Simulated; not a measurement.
# CsBeH3: the cost of one run

Method: DFT PBE, scalar-relativistic, plane waves, PAW.

## Step 1: The system as given

Symmetry: R-3c, No. 167, trigonal system. The conventional cell has a = 6.148 Å, b = 6.148 Å, c = 21.324 Å, α = 90.00°, β = 90.00°, γ = 120.00°. Cs (site symmetry -3) is surrounded by 6 H at 2.91 Å. Be (site symmetry 32) is surrounded by 3 H at 1.61 Å. Around H (site symmetry 2) lie 1 Be at 1.61 Å.

Coordinates:

```
CELL_PARAMETERS angstrom
3.07419 1.77489 7.10802
-3.07419 1.77489 7.10802
0.00000 -3.54977 7.10802
ATOMIC_POSITIONS crystal
Cs 0.00000 0.00000 0.00000
Cs 0.50000 0.50000 0.50000
Be 0.25000 0.25000 0.25000
Be 0.75000 0.75000 0.75000
H 0.51200 0.98800 0.25000
H 0.25000 0.51200 0.98800
H 0.98800 0.25000 0.51200
H 0.48800 0.01200 0.75000
H 0.75000 0.48800 0.01200
H 0.01200 0.75000 0.48800
```

(A quick probe on a coarse mesh, which set the mesh and smearing, is not shown.)

## Step 3: Rough relaxation on the coarse mesh

Contents of input.yaml:

```yaml
crystal:
  lattice:
    - [3.0741946398, 1.7748871029, 7.1080153657]
    - [-3.0741946398, 1.7748871029, 7.1080153657]
    - [0.0, -3.5497742056, 7.1080153657]
  atoms:
    - { symbol: Cs, position: [0.0, 0.0, 0.0] }
    - { symbol: Cs, position: [0.5, 0.5, 0.5] }
    - { symbol: Be, position: [0.25, 0.25, 0.25] }
    - { symbol: Be, position: [0.75, 0.75, 0.75] }
    - { symbol: H, position: [0.512, 0.988, 0.25] }
    - { symbol: H, position: [0.25, 0.512, 0.988] }
    - { symbol: H, position: [0.988, 0.25, 0.512] }
    - { symbol: H, position: [0.488, 0.012, 0.75] }
    - { symbol: H, position: [0.75, 0.488, 0.012] }
    - { symbol: H, position: [0.012, 0.75, 0.488] }
basis:
  ecutwfc: 420
kpoints:
  mp_grid: { grid: [3, 3, 3] }
hamiltonian:
  xc: pbe
scf:
  occupations: { method: gaussian, width: 0.1 }
  lower_state_search: "off"
output:
  forces: true
  stress: true
  eigenvalues: true
relax:
  adjacent_minimum: "off"
  f_tol: 0.04
  max_steps: 70
  cell: { stress_tol: 0.4 }
```

Started as:

```
dft run input.yaml --threads 1 --pin off --max-ram 2560MiB --backend cpu --events-out ev --progress --plain --runs-dir out
```

What time and memory should one allow on 1 thread of Arm Neoverse V2, shared host?

About 15 s, with a peak of 0.52 GiB.
